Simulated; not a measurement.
# In2SiS: one candidate of a structure search, part 2 of 4

The task: take a trial cell of In2SiS to zero force and stress, then test the end with a random kick.

DFT PBE, scalar-relativistic, plane waves, PAW.

## (4) Another rough relaxation

The end of the coarse run is made exact in the group found at a tolerance of 0.06 Å and reduced to its primitive cell.

Input file input.yaml:

```yaml
crystal:
  lattice:
    - [5.1887639336, 0.0, 0.0]
    - [0.0, 5.1887639336, 0.0]
    - [0.0, 0.0, 3.4802563133]
  atoms:
    - { symbol: In, position: [0.0, 0.5, 0.0] }
    - { symbol: In, position: [0.5, 0.0, 0.0] }
    - { symbol: Si, position: [0.0, 0.0, 0.0] }
    - { symbol: S, position: [0.5, 0.5, 0.5] }
basis:
  ecutwfc: 420
kpoints:
  mp_grid: { grid: [4, 4, 6] }
hamiltonian:
  xc: pbe
scf:
  occupations: { method: gaussian, width: 0.1 }
  lower_state_search: "off"
output:
  forces: true
  stress: true
  eigenvalues: true
relax:
  adjacent_minimum: "off"
  f_tol: 0.04
  max_steps: 70
  cell: { stress_tol: 0.4 }
```

Run with:

```bash
dft run input.yaml --threads 1 --pin off --max-ram 2560MiB --backend cpu --events-out ev --progress --plain --runs-dir out
```

Output (excerpt; [...] marks lines left out):

```text
Warning: RAYON_NUM_THREADS=1 ignored (pool sized by the plan → 1); use --threads N
[...]
Pseudopotentials: kind: paw
Pseudopotential: In, paw, valence charge 13, recommended cutoff 420 eV (normal), In.paw
Pseudopotential: Si, paw, valence charge 4, recommended cutoff 420 eV (normal), Si.paw
Pseudopotential: S, paw, valence charge 6, recommended cutoff 420 eV (normal), S.paw
Functional definition: PBE
[...]
Crystal: 4 atoms, lattice volume = 93.700 Å³
[...]
  cell:  # Å, volume = 90.2894 Å³
    - [5.2622739744152165, 4.4003583176868355e-34, 0.0]
    - [4.4003583176868355e-34, 5.2622739744152165, 0.0]
    - [0.0, 0.0, 3.2605434656878645]
  atoms:
    - { symbol: In, position: [-7.06098955267165e-35, 0.5, 0.0] }
    - { symbol: In, position: [0.5, 9.424318704797888e-36, 0.0] }
    - { symbol: Si, position: [9.7577945974292e-35, -9.134339667727186e-36, 0.0] }
    - { symbol: S, position: [0.5, 0.5, 0.5] }
```

Run time: 10 s. Hardware: 1 thread of Arm Neoverse V2, shared host; peak memory 0.36 GiB.

Step by step:

| step | E - E(step 1) (eV/cell) | largest force component (eV/Å) | pressure (GPa) | volume (Å³) |
| --- | --- | --- | --- | --- |
| 1 | 0.0000 | 0.0000 | -0.12 | 93.70 |
| 2 | -0.0744 | 0.0000 | -0.14 | 91.34 |
| 3 | -0.0793 | 0.0000 | 0.19 | 90.29 |
| 4 | -0.0788 | 0.0000 | 0.19 | 90.29 |

Step 1 is the start. Step 4 repeats the geometry before it on a plane-wave basis chosen anew for that cell, so its energy need not be comparable with the rows above.

|  | before | after | change |
| --- | --- | --- | --- |
| a (Å) | 5.189 | 5.262 | +1.4 % |
| b (Å) | 5.189 | 5.262 | +1.4 % |
| c (Å) | 3.480 | 3.261 | -6.3 % |
| volume (Å³/atom) | 23.42 | 22.57 | -3.6 % |
| shortest distance (Å) | 2.594 | 2.631 | +1.4 % |
| space group (0.01 Å) | P4/mmm | P4/mmm | same |

The run keeps the 16 symmetry operations of the start, so it could not have lowered the symmetry.

## (5) Final relaxation

The end of the coarse run is made exact in the group found at a tolerance of 0.06 Å and reduced to its primitive cell.

Input file input.yaml:

```yaml
crystal:
  lattice:
    - [5.2622739744, 0.0, 0.0]
    - [0.0, 5.2622739744, 0.0]
    - [0.0, 0.0, 3.2605434657]
  atoms:
    - { symbol: In, position: [0.0, 0.5, 0.0] }
    - { symbol: In, position: [0.5, 0.0, 0.0] }
    - { symbol: Si, position: [0.0, 0.0, 0.0] }
    - { symbol: S, position: [0.5, 0.5, 0.5] }
basis:
  ecutwfc: 420
kpoints:
  mp_grid: { grid: [10, 10, 14] }
hamiltonian:
  xc: pbe
scf:
  occupations: { method: gaussian, width: 0.1 }
output:
  forces: true
  stress: true
  eigenvalues: true
  write_density: true
  write_potential: true
  elf: true
  volumetric_format: npy
relax:
  adjacent_minimum: "off"
  f_tol: 0.01
  max_steps: 80
  cell: { stress_tol: 0.05 }
```

Run with:

```bash
dft run input.yaml --threads 1 --pin off --max-ram 2560MiB --backend cpu --events-out ev --progress --plain --runs-dir out
```

Output:

```text
Warning: RAYON_NUM_THREADS=1 ignored (pool sized by the plan → 1); use --threads N
[... 10 set-up lines as earlier in the session ...]
Crystal: 4 atoms, lattice volume = 90.289 Å³
Basis set: ecut = 420 eV, 1795 PW (Γ), exchange–correlation on 72×72×48 points (8 copies of the dense FFT grid, shifted against one another)
Bands: 22, of which v1, the nominal top of the filled ones, is band 18 counted from 1 (17 counted from 0)
[... 1 set-up line as earlier in the session ...]
Space group: P4/mmm (ITA 123), of the structure as read, at distance tolerance 4.5e-5 Å
k-points: 168 of 1400
[... 10 set-up lines as earlier in the session ...]
SCF iter   1: F=—  HF=-12732.943418 eV  |F-HF|=—  |Δ(HF+E_count)|=         —  Δρ=2.00e-3  dr2=4.38e-3  ethr=1.77e-3  ⟨swp⟩=6.1  Hψ=17855  notcnv=0
preconditioner: auto → Kerker (q_TF=auto, 2.341 Å⁻¹)  [metal: Δε(μ)=0.013 eV  Ē_g=12.659 eV  σ=0.100 eV  W_gap=0.07  n_scr=18 (ndim 8)  ℏωp=23.4 eV  f_vac=0.000  D(μ)=1.55/eV (n_scr^D=8)]
SCF iter   2: F=—  HF=-12732.941416 eV  |F-HF|=—  |Δ(HF+E_count)|=   2.00e-3  Δρ=1.22e-3  dr2=1.44e-3  ethr=1.22e-5  ⟨swp⟩=2.4  Hψ=7514  notcnv=0
SCF iter   3: F=—  HF=-12732.941341 eV  |F-HF|=—  |Δ(HF+E_count)|=   7.43e-5  Δρ=4.47e-4  dr2=1.37e-4  ethr=3.99e-6  ⟨swp⟩=2.0  Hψ=6699  notcnv=0
SCF iter   4: F=—  HF=-12732.941311 eV  |F-HF|=—  |Δ(HF+E_count)|=   3.05e-5  Δρ=1.72e-4  dr2=2.68e-5  ethr=3.82e-7  ⟨swp⟩=2.5  Hψ=6696  notcnv=0
SCF iter   5: F=—  HF=-12732.941413 eV  |F-HF|=—  |Δ(HF+E_count)|=   1.02e-4  Δρ=8.12e-5  dr2=4.87e-6  ethr=7.46e-8  ⟨swp⟩=2.0  Hψ=6607  notcnv=0
SCF iter   6: F=—  HF=-12732.941412 eV  |F-HF|=—  |Δ(HF+E_count)|=   1.47e-6  Δρ=2.16e-5  dr2=8.51e-7  ethr=1.35e-8  ⟨swp⟩=2.0  Hψ=6657  notcnv=0
SCF iter   7: F=-12732.941411 eV  HF=-12732.941411 eV  |F-HF|=4.86e-8  |Δ(HF+E_count)|=   8.20e-8  Δρ=5.90e-6  dr2=7.32e-8  ethr=2.78e-10  ⟨swp⟩=7.1  Hψ=24003  notcnv=0
SCF 1 converged in 7 iterations: F = -12732.941411 eV  dr2 = 7.32e-8
relax step   1: F+E_penalty+E_count = -12732.94141144 eV  Δ(F+E_penalty+E_count) = +0.000e0 eV  max|allowed force component| = 1.716e-28 eV/Å  Δτ_max = 0.0000 Å  P = +0.432 GPa  Ω = 90.289 Å³  (7 SCF iters, dr2 threshold 1.00e-7 eV, accepted)
Crystal: 4 atoms, lattice volume = 91.448 Å³
Basis set: ecut = 420 eV, 1819 PW (Γ), exchange–correlation on 72×72×48 points (8 copies of the dense FFT grid, shifted against one another)
[... 2 set-up lines as earlier in the session ...]
iter 1 solved again at ethr=1.22e-5 eV; its pass at ethr=3.10e-3 eV (dr2=4.40e-3 eV) is discarded
SCF iter   1: F=—  HF=-12732.943453 eV  |F-HF|=—  |Δ(HF+E_count)|=         —  Δρ=1.14e-3  dr2=4.34e-3  ethr=1.22e-5  ⟨swp⟩=1.6  Hψ=20770  notcnv=0
preconditioner: auto → Kerker (q_TF=auto, 2.336 Å⁻¹)  [metal: Δε(μ)=0.016 eV  Ē_g=12.644 eV  σ=0.100 eV  W_gap=0.09  n_scr=18 (ndim 8)  ℏωp=23.3 eV  f_vac=0.000  D(μ)=1.54/eV (n_scr^D=8)]
SCF iter   2: F=—  HF=-12732.942899 eV  |F-HF|=—  |Δ(HF+E_count)|=   5.54e-4  Δρ=3.26e-4  dr2=3.48e-4  ethr=1.21e-5  ⟨swp⟩=1.5  Hψ=3802  notcnv=0
SCF iter   3: F=—  HF=-12732.942944 eV  |F-HF|=—  |Δ(HF+E_count)|=   4.50e-5  Δρ=1.89e-4  dr2=1.18e-4  ethr=9.67e-7  ⟨swp⟩=1.1  Hψ=3718  notcnv=0
SCF iter   4: F=—  HF=-12732.942917 eV  |F-HF|=—  |Δ(HF+E_count)|=   2.74e-5  Δρ=6.71e-5  dr2=5.26e-6  ethr=3.29e-7  ⟨swp⟩=2.0  Hψ=4578  notcnv=0
SCF iter   5: F=-12732.942916 eV  HF=-12732.942916 eV  |F-HF|=3.65e-8  |Δ(HF+E_count)|=   3.97e-7  Δρ=1.33e-5  dr2=1.98e-7  ethr=1.11e-9  ⟨swp⟩=7.9  Hψ=27564  notcnv=0
SCF 2 converged in 5 iterations: F = -12732.942916 eV  dr2 = 1.98e-7
relax step   2: F+E_penalty+E_count = -12732.94291614 eV  Δ(F+E_penalty+E_count) = -1.505e-3 eV  max|allowed force component| = 1.735e-29 eV/Å  Δτ_max = 0.0000 Å  P = -0.136 GPa  Ω = 91.448 Å³  energy of the carried Pulay correction = -2.522e-4 eV  (5 SCF iters, dr2 threshold 4.00e-7 eV, accepted)
Crystal: 4 atoms, lattice volume = 91.475 Å³
iter 1 solved again at ethr=1.37e-6 eV; its pass at ethr=3.10e-3 eV (dr2=4.95e-4 eV) is discarded
SCF iter   1: F=—  HF=-12732.943290 eV  |F-HF|=—  |Δ(HF+E_count)|=         —  Δρ=4.77e-4  dr2=4.86e-4  ethr=1.37e-6  ⟨swp⟩=2.0  Hψ=20315  notcnv=0
preconditioner: auto → Kerker (q_TF=auto, 2.336 Å⁻¹)  [metal: Δε(μ)=0.018 eV  Ē_g=12.641 eV  σ=0.100 eV  W_gap=0.10  n_scr=18 (ndim 8)  ℏωp=23.3 eV  f_vac=0.000  D(μ)=1.49/eV (n_scr^D=8)]
SCF iter   2: F=—  HF=-12732.943219 eV  |F-HF|=—  |Δ(HF+E_count)|=   7.05e-5  Δρ=1.50e-4  dr2=3.49e-5  ethr=1.35e-6  ⟨swp⟩=1.9  Hψ=3985  notcnv=0
SCF iter   3: F=—  HF=-12732.943321 eV  |F-HF|=—  |Δ(HF+E_count)|=   1.01e-4  Δρ=7.63e-5  dr2=1.27e-5  ethr=9.69e-8  ⟨swp⟩=1.7  Hψ=3989  notcnv=0
SCF iter   4: F=—  HF=-12732.943317 eV  |F-HF|=—  |Δ(HF+E_count)|=   3.49e-6  Δρ=2.75e-5  dr2=9.21e-7  ethr=3.53e-8  ⟨swp⟩=2.0  Hψ=4912  notcnv=0
SCF iter   5: F=-12732.943317 eV  HF=-12732.943317 eV  |F-HF|=6.66e-8  |Δ(HF+E_count)|=   1.57e-7  Δρ=7.72e-6  dr2=9.34e-8  ethr=4.28e-10  ⟨swp⟩=9.6  Hψ=28331  notcnv=0
SCF 3 converged in 5 iterations: F = -12732.943317 eV  dr2 = 9.34e-8
  Residual-converged pass: ⟨swp⟩=1.0  Hψ=4369  notcnv=0  max |occ|·‖R‖ = 7.0e-9 eV (tolerance 1.0e-8 eV)  dr2=9.34e-8  dr2_onsite=1.55e-8  max |Δocc| = 9.1e-10
relax step   3: F+E_penalty+E_count = -12732.94331685 eV  Δ(F+E_penalty+E_count) = -4.007e-4 eV  max|allowed force component| = 1.469e-29 eV/Å  Δτ_max = 0.0000 Å  P = -0.088 GPa  Ω = 91.475 Å³  energy of the carried Pulay correction = -2.552e-4 eV  (5 SCF iters, dr2 threshold 1.54e-7 eV, accepted)
Crystal: 4 atoms, lattice volume = 91.572 Å³
iter 1 solved again at ethr=6.33e-6 eV; its pass at ethr=3.10e-3 eV (dr2=2.28e-3 eV) is discarded
SCF iter   1: F=—  HF=-12732.943908 eV  |F-HF|=—  |Δ(HF+E_count)|=         —  Δρ=1.04e-3  dr2=2.31e-3  ethr=6.33e-6  ⟨swp⟩=1.9  Hψ=20598  notcnv=0
preconditioner: auto → Kerker (q_TF=auto, 2.335 Å⁻¹)  [metal: Δε(μ)=0.010 eV  Ē_g=12.646 eV  σ=0.100 eV  W_gap=0.06  n_scr=18 (ndim 8)  ℏωp=23.3 eV  f_vac=0.000  D(μ)=1.49/eV (n_scr^D=8)]
SCF iter   2: F=—  HF=-12732.943571 eV  |F-HF|=—  |Δ(HF+E_count)|=   3.38e-4  Δρ=3.36e-4  dr2=1.83e-4  ethr=6.33e-6  ⟨swp⟩=1.7  Hψ=3884  notcnv=0
SCF iter   3: F=—  HF=-12732.943534 eV  |F-HF|=—  |Δ(HF+E_count)|=   3.72e-5  Δρ=1.63e-4  dr2=5.37e-5  ethr=5.08e-7  ⟨swp⟩=1.1  Hψ=3731  notcnv=0
SCF iter   4: F=—  HF=-12732.943634 eV  |F-HF|=—  |Δ(HF+E_count)|=   1.00e-4  Δρ=4.54e-5  dr2=2.52e-6  ethr=1.49e-7  ⟨swp⟩=2.0  Hψ=4771  notcnv=0
SCF iter   5: F=—  HF=-12732.943633 eV  |F-HF|=—  |Δ(HF+E_count)|=   2.21e-7  Δρ=1.17e-5  dr2=2.76e-7  ethr=7.00e-9  ⟨swp⟩=2.0  Hψ=5044  notcnv=0
SCF iter   6: F=-12732.943633 eV  HF=-12732.943633 eV  |F-HF|=2.18e-9  |Δ(HF+E_count)|=   1.46e-9  Δρ=2.17e-6  dr2=7.10e-9  ethr=1.90e-10  ⟨swp⟩=8.8  Hψ=23181  notcnv=0
SCF 4 converged in 6 iterations: F = -12732.943633 eV  dr2 = 7.10e-9
relax step   4: F+E_penalty+E_count = -12732.94363334 eV  Δ(F+E_penalty+E_count) = -3.165e-4 eV  max|allowed force component| = 2.367e-29 eV/Å  Δτ_max = 0.0000 Å  P = -0.000 GPa  Ω = 91.572 Å³  energy of the carried Pulay correction = -2.702e-4 eV  (6 SCF iters, dr2 threshold 6.85e-8 eV, accepted)
[... 1 set-up line as earlier in the session ...]
iter 1 solved again at ethr=2.43e-7 eV; its pass at ethr=3.10e-3 eV (dr2=8.75e-5 eV) is discarded
SCF iter   1: F=—  HF=-12732.943797 eV  |F-HF|=—  |Δ(HF+E_count)|=         —  Δρ=2.82e-5  dr2=1.23e-7  ethr=2.43e-7  ⟨swp⟩=3.3  Hψ=28317  notcnv=0
preconditioner: auto → Kerker (q_TF=auto, 2.335 Å⁻¹)  [metal: Δε(μ)=0.011 eV  Ē_g=12.648 eV  σ=0.100 eV  W_gap=0.06  n_scr=18 (ndim 8)  ℏωp=23.3 eV  f_vac=0.000  D(μ)=1.46/eV (n_scr^D=8)]
SCF iter   2: F=—  HF=-12732.943912 eV  |F-HF|=—  |Δ(HF+E_count)|=   1.15e-4  Δρ=1.42e-5  dr2=3.44e-8  ethr=3.43e-10  ⟨swp⟩=2.0  Hψ=6730  notcnv=0
SCF iter   3: F=—  HF=-12732.943912 eV  |F-HF|=—  |Δ(HF+E_count)|=   1.43e-7  Δρ=3.08e-6  dr2=5.39e-9  ethr=9.56e-11  ⟨swp⟩=2.3  Hψ=6541  notcnv=0
SCF iter   4: F=—  HF=-12732.943912 eV  |F-HF|=—  |Δ(HF+E_count)|=   3.77e-9  Δρ=7.59e-7  dr2=5.15e-10  ethr=1.50e-11  ⟨swp⟩=2.4  Hψ=5165  notcnv=0
SCF iter   5: F=—  HF=-12732.943912 eV  |F-HF|=—  |Δ(HF+E_count)|=  5.09e-11  Δρ=2.26e-7  dr2=6.84e-11  ethr=1.43e-12  ⟨swp⟩=2.8  Hψ=6695  notcnv=0
SCF iter   6: F=-12732.943912 eV  HF=-12732.943912 eV  |F-HF|=0.00e0  |Δ(HF+E_count)|=  1.46e-11  Δρ=4.97e-8  dr2=5.31e-12  ethr=1.00e-12  ⟨swp⟩=5.8  Hψ=16084  notcnv=0
SCF 5 converged in 6 iterations: F = -12732.943912 eV  dr2 = 5.31e-12
relax step   5: F+E_penalty+E_count = -12732.94391203 eV  Δ(F+E_penalty+E_count) = -2.787e-4 eV  max|allowed force component| = 5.374e-30 eV/Å  Δτ_max = 0.0000 Å  P = +0.000 GPa  Ω = 91.572 Å³  stress off target by 2.02e-2 GPa  SCF on the basis re-selected at this cell (its energy is not comparable with the rows above)  (6 SCF iters)
basis re-selected at this cell: Δ(F+E_penalty+E_count) = -2.787e-4 eV, ΔP = +0.000 GPa vs the last step (what re-selecting the basis moved, of the pressure what is left beyond the Pulay correction that the steps carried, after the strain that the cell walked since its last selection, with what the two solves' SCF thresholds leave and, on support functions, any second-order correction that the steps lacked; it is no measure of the basis error at this ecutwfc). This SCF's stress stands 2.02e-2 GPa from its target on what of the cell is left free (relax.cell.stress_tol is 5.00e-2 GPa) and its largest allowed force component is 5.37e-30 eV/Å (relax.f_tol is 1.00e-2 eV/Å): within both
SCF converged after 6 iterations
Free energy (F): -12732.943912 eV
Harris-Foulkes:  -12732.943912 eV  (|F-HF|=0.00e0)
Internal energy: -12732.936596 eV  (E = F + TS)
E sigma→0 (E₀):  -12732.940254 eV
Entropy (-TS):   -0.007316 eV (-1.829 meV/atom)
Fermi energy:    8.330539 eV
--- Per-component energies (eV) ---
  E_band       = -63.722912
  E_kinetic    = 626.516009
  E_local      = -2532.968662  (includes V_loc(G=0)·N_el)
  E_nonlocal   = 788.000848
  E_hartree    = 997.073749
  E_xc         = -582.178155
  E_vxc        = -331.486825  (∫ρ·V_xc dr)
  E_paw        = -9418.859576  (= ΣΔE_a)
  E_vpaw       = -607.931807  (= ΣTr[D̂ρ^β])
  E_aug_tail   = 0.000059  (compensation charges beyond the density's cutoff)
  E_ewald      = -2610.520868
  E_smearing   = -0.007316  (= −TS)
  E_closure    = 0.000000  (closes the sum)
  Σ components = -12732.943912   (vs F -12732.943912, Δ=0.00e0)
--- Forces (eV/Å), atoms counted from 1 ---
  atom   1  In    -0.00000000    -0.00000000     0.00000000
  atom   2  In    -0.00000000    -0.00000000     0.00000000
  atom   3  Si     0.00000000    -0.00000000     0.00000000
  atom   4  S      0.00000000    -0.00000000     0.00000000
  max |Σ_I F_I| component: 8.68e-30 eV/Å
--- Stress (GPa, compression-positive) ---
        0.010124      -0.000000      -0.000000
       -0.000000       0.010124      -0.000000
       -0.000000      -0.000000      -0.020223
  P = ⅓ Tr σ = 0.0000 GPa (0.000 kbar)
--- Band table (eV; the first three rows and the last of 168) ---
  k-point 0: bands = ["-6.4701", "-6.2983", "-6.2847", "-6.1817", "-6.0837", "-6.0587", "-6.0587", "-6.0244", "-6.0244", "-5.9617", "-4.2637", "-0.2588", "3.8911", "3.8911", "3.9491", "6.7647", "6.7647", "6.9495", "8.1336", "11.5213", "12.9713", "14.4078"]
  k-point 1: bands = ["-6.4615", "-6.2832", "-6.2749", "-6.1806", "-6.0823", "-6.0660", "-6.0660", "-6.0304", "-6.0304", "-5.9612", "-4.2219", "-0.2244", "3.9559", "3.9559", "4.0160", "6.7986", "6.7986", "6.8746", "8.0113", "10.9594", "13.0285", "14.9353"]
  k-point 2: bands = ["-6.4387", "-6.2462", "-6.2415", "-6.1775", "-6.0864", "-6.0864", "-6.0780", "-6.0472", "-6.0472", "-5.9600", "-4.0999", "-0.1254", "4.1474", "4.1474", "4.2181", "6.5354", "6.8907", "6.8907", "7.8710", "9.8929", "13.2001", "14.3308"]
  k-point 167: bands = ["-6.3128", "-6.2174", "-6.1945", "-6.1945", "-6.1323", "-6.1306", "-6.0777", "-6.0777", "-5.9577", "-5.9577", "-2.8427", "1.3376", "3.9788", "4.0075", "4.0075", "4.9439", "4.9439", "6.2644", "10.5730", "10.5730", "12.6888", "13.1062"]
--- Relaxed structure (4 steps of the walk, 4 accepted, 1 SCFs on fresh bases) ---
  F+E_penalty+E_count = -12732.94391203 eV   max|allowed force component| = 5.374e-30 eV/Å   (the final SCF, on the basis selected at the relaxed cell)
  cell:  # Å, volume = 91.5722 Å³
    - [5.252243958200927, 8.930494758888358e-34, 2.6431440614449025e-32]
    - [6.671397270473913e-34, 5.252243958200927, -1.708442475613425e-33]
    - [1.637711403924111e-32, -1.0585634608697512e-33, 3.3195106953388893]
  atoms:
    - { symbol: In, position: [-2.5709807888780366e-36, 0.5, -1.2396845110428944e-35] }
    - { symbol: In, position: [0.5, 4.1724581949634077e-35, 1.6663089934837435e-35] }
    - { symbol: Si, position: [3.156519394827233e-36, 1.6600871120408995e-35, -1.67225054835595e-35] }
    - { symbol: S, position: [0.5, 0.5, 0.5] }
```

It took 89 s on 1 thread of Arm Neoverse V2, shared host; peak memory 0.56 GiB.

Relaxation path:

| step | energy from step 1 (eV/cell) | largest force component (eV/Å) | pressure (GPa) | volume (Å³) |
| --- | --- | --- | --- | --- |
| 1 | 0.0000 | 0.0000 | 0.43 | 90.29 |
| 2 | -0.0015 | 0.0000 | -0.14 | 91.45 |
| 3 | -0.0019 | 0.0000 | -0.09 | 91.47 |
| 4 | -0.0022 | 0.0000 | 0.00 | 91.57 |
| 5 | -0.0025 | 0.0000 | 0.00 | 91.57 |

Step 1 is the start. Step 5 repeats the geometry before it on a plane-wave basis chosen anew for that cell, so its energy need not be comparable with the rows above.

|  | before | after | change |
| --- | --- | --- | --- |
| a (Å) | 5.262 | 5.252 | -0.2 % |
| b (Å) | 5.262 | 5.252 | -0.2 % |
| c (Å) | 3.261 | 3.320 | +1.8 % |
| volume (Å³/atom) | 22.57 | 22.89 | +1.4 % |
| shortest distance (Å) | 2.631 | 2.626 | -0.2 % |
| space group (0.01 Å) | P4/mmm | P4/mmm | same |

Forces and stress were held to the start's 16 operations: a distortion of lower symmetry was not tested.

Density in a lattice plane of the grid's cell (edges 5.25 and 5.25 Å, at 0.000 of the third edge), which holds In and Si.

Ten even steps from '0' (0.04 e/Å³) to '9' (12.49 e/Å³):
```
000000000136763100000000
000000000013331000000000
000000000000100000000000
000000000000000000000000
000000000000000000000000
000000000000000000000000
110000000000000000000001
331000000000000000000013
763100000000000000000136
984200000000000000000248
763100000000000000000136
331000000000000000000013
110000000000000000000001
000000000000000000000000
000000000000000000000000
000000000000000000000000
000000000000100000000000
000000000013331000000000
000000000136763100000000
000000000248984200000000
```
Columns run along the first of these edges and rows up along the second, over one cell in 24 and 20 even steps from the bottom left corner. Atoms in the plane (fractional): In at (1.00, 0.50), In at (0.50, 0.00), Si at (0.00, 0.00).

ELF in the same plane.

Ten even steps from '0' (0.00) to '9' (0.84):
```
545899633200000233699854
667898633321112333689876
999886532233333223568899
999764322222222222346799
666543111111111111134566
333332100011111000123333
223322100001110000122332
012322110011111001122321
001232111111111111123210
000232111111111111123200
001232111111111111123210
012322110011111001122321
223322100001110000122332
333332100011111000123333
666543111111111111134566
999764322222222222346799
999886532233333223568899
667898633321112333689876
545899633200000233699854
755899633200000233699855
```
Columns run along the first of these edges and rows up along the second, over one cell in 24 and 20 even steps from the bottom left corner. Atoms in the plane (fractional): In at (1.00, 0.50), In at (0.50, 0.00), Si at (0.00, 0.00).

Both are smooth fields of the valence electrons: close to the nuclei they are not physical.

Outside the cores ELF peaks at 0.87 in the shell around S, 0.8 Å from S; 0.85 on the Si–In line, 1.0 Å from Si; 0.74 in the shell around Si, 1.0 Å from Si.

## (6) Reference for the kick test

Input file input.yaml:

```yaml
crystal:
  lattice:
    - [0.0, 0.0, -3.3195106953]
    - [0.0, -5.2522439582, 0.0]
    - [-10.5044879164, 0.0, 0.0]
  atoms:
    - { symbol: In, position: [0.0, 0.5, 0.5] }
    - { symbol: In, position: [1.0, 0.5, 1.0] }
    - { symbol: In, position: [1.0, 1.0, 0.75] }
    - { symbol: In, position: [1.0, 1.0, 0.25] }
    - { symbol: Si, position: [1.0, 1.0, 1.0] }
    - { symbol: Si, position: [0.0, 1.0, 0.5] }
    - { symbol: S, position: [0.5, 0.5, 0.75] }
    - { symbol: S, position: [0.5, 0.5, 0.25] }
basis:
  ecutwfc: 420
kpoints:
  mp_grid: { grid: [6, 4, 2] }
hamiltonian:
  xc: pbe
scf:
  occupations: { method: gaussian, width: 0.2 }
  lower_state_search: "off"
output:
  forces: true
  stress: true
  eigenvalues: true
```

Run with:

```bash
dft run input.yaml --threads 1 --pin off --max-ram 2560MiB --backend cpu --events-out ev --progress --plain --runs-dir out
```

Output (excerpt; [...] marks lines left out):

```text
[...]
SCF converged after 6 iterations
Free energy (F): -25466.123244 eV
[...]
E sigma→0 (E₀):  -25466.101674 eV
Entropy (-TS):   -0.043140 eV (-5.392 meV/atom)
Fermi energy:    8.422271 eV
[...]
--- Forces (eV/Å), atoms counted from 1 ---
  atom   1  In     0.00000000     0.00000000    -0.00000000
  atom   2  In     0.00000000     0.00000000     0.00000000
  atom   3  In     0.00000000     0.00000000     0.00000000
[...]
  atom   5  Si     0.00000000     0.00000000    -0.00000000
  atom   6  Si     0.00000000     0.00000000     0.00000000
  atom   7  S      0.00000000     0.00000000     0.00000000
  atom   8  S      0.00000000     0.00000000     0.00000000
[...]
--- Stress (GPa, compression-positive) ---
        0.285318       0.000000       0.000000
        0.000000       0.285331       0.000000
        0.000000       0.000000      -1.209070
  P = ⅓ Tr σ = -0.2128 GPa (-2.128 kbar)
--- Band table (eV; the first three rows and the last of 24) ---
[...]
```

It took 9 s on 1 thread of Arm Neoverse V2, shared host; peak memory 0.46 GiB.

The cell holds 8 atoms, 2 times the relaxed one.

(Continued in part 3 of 4.)
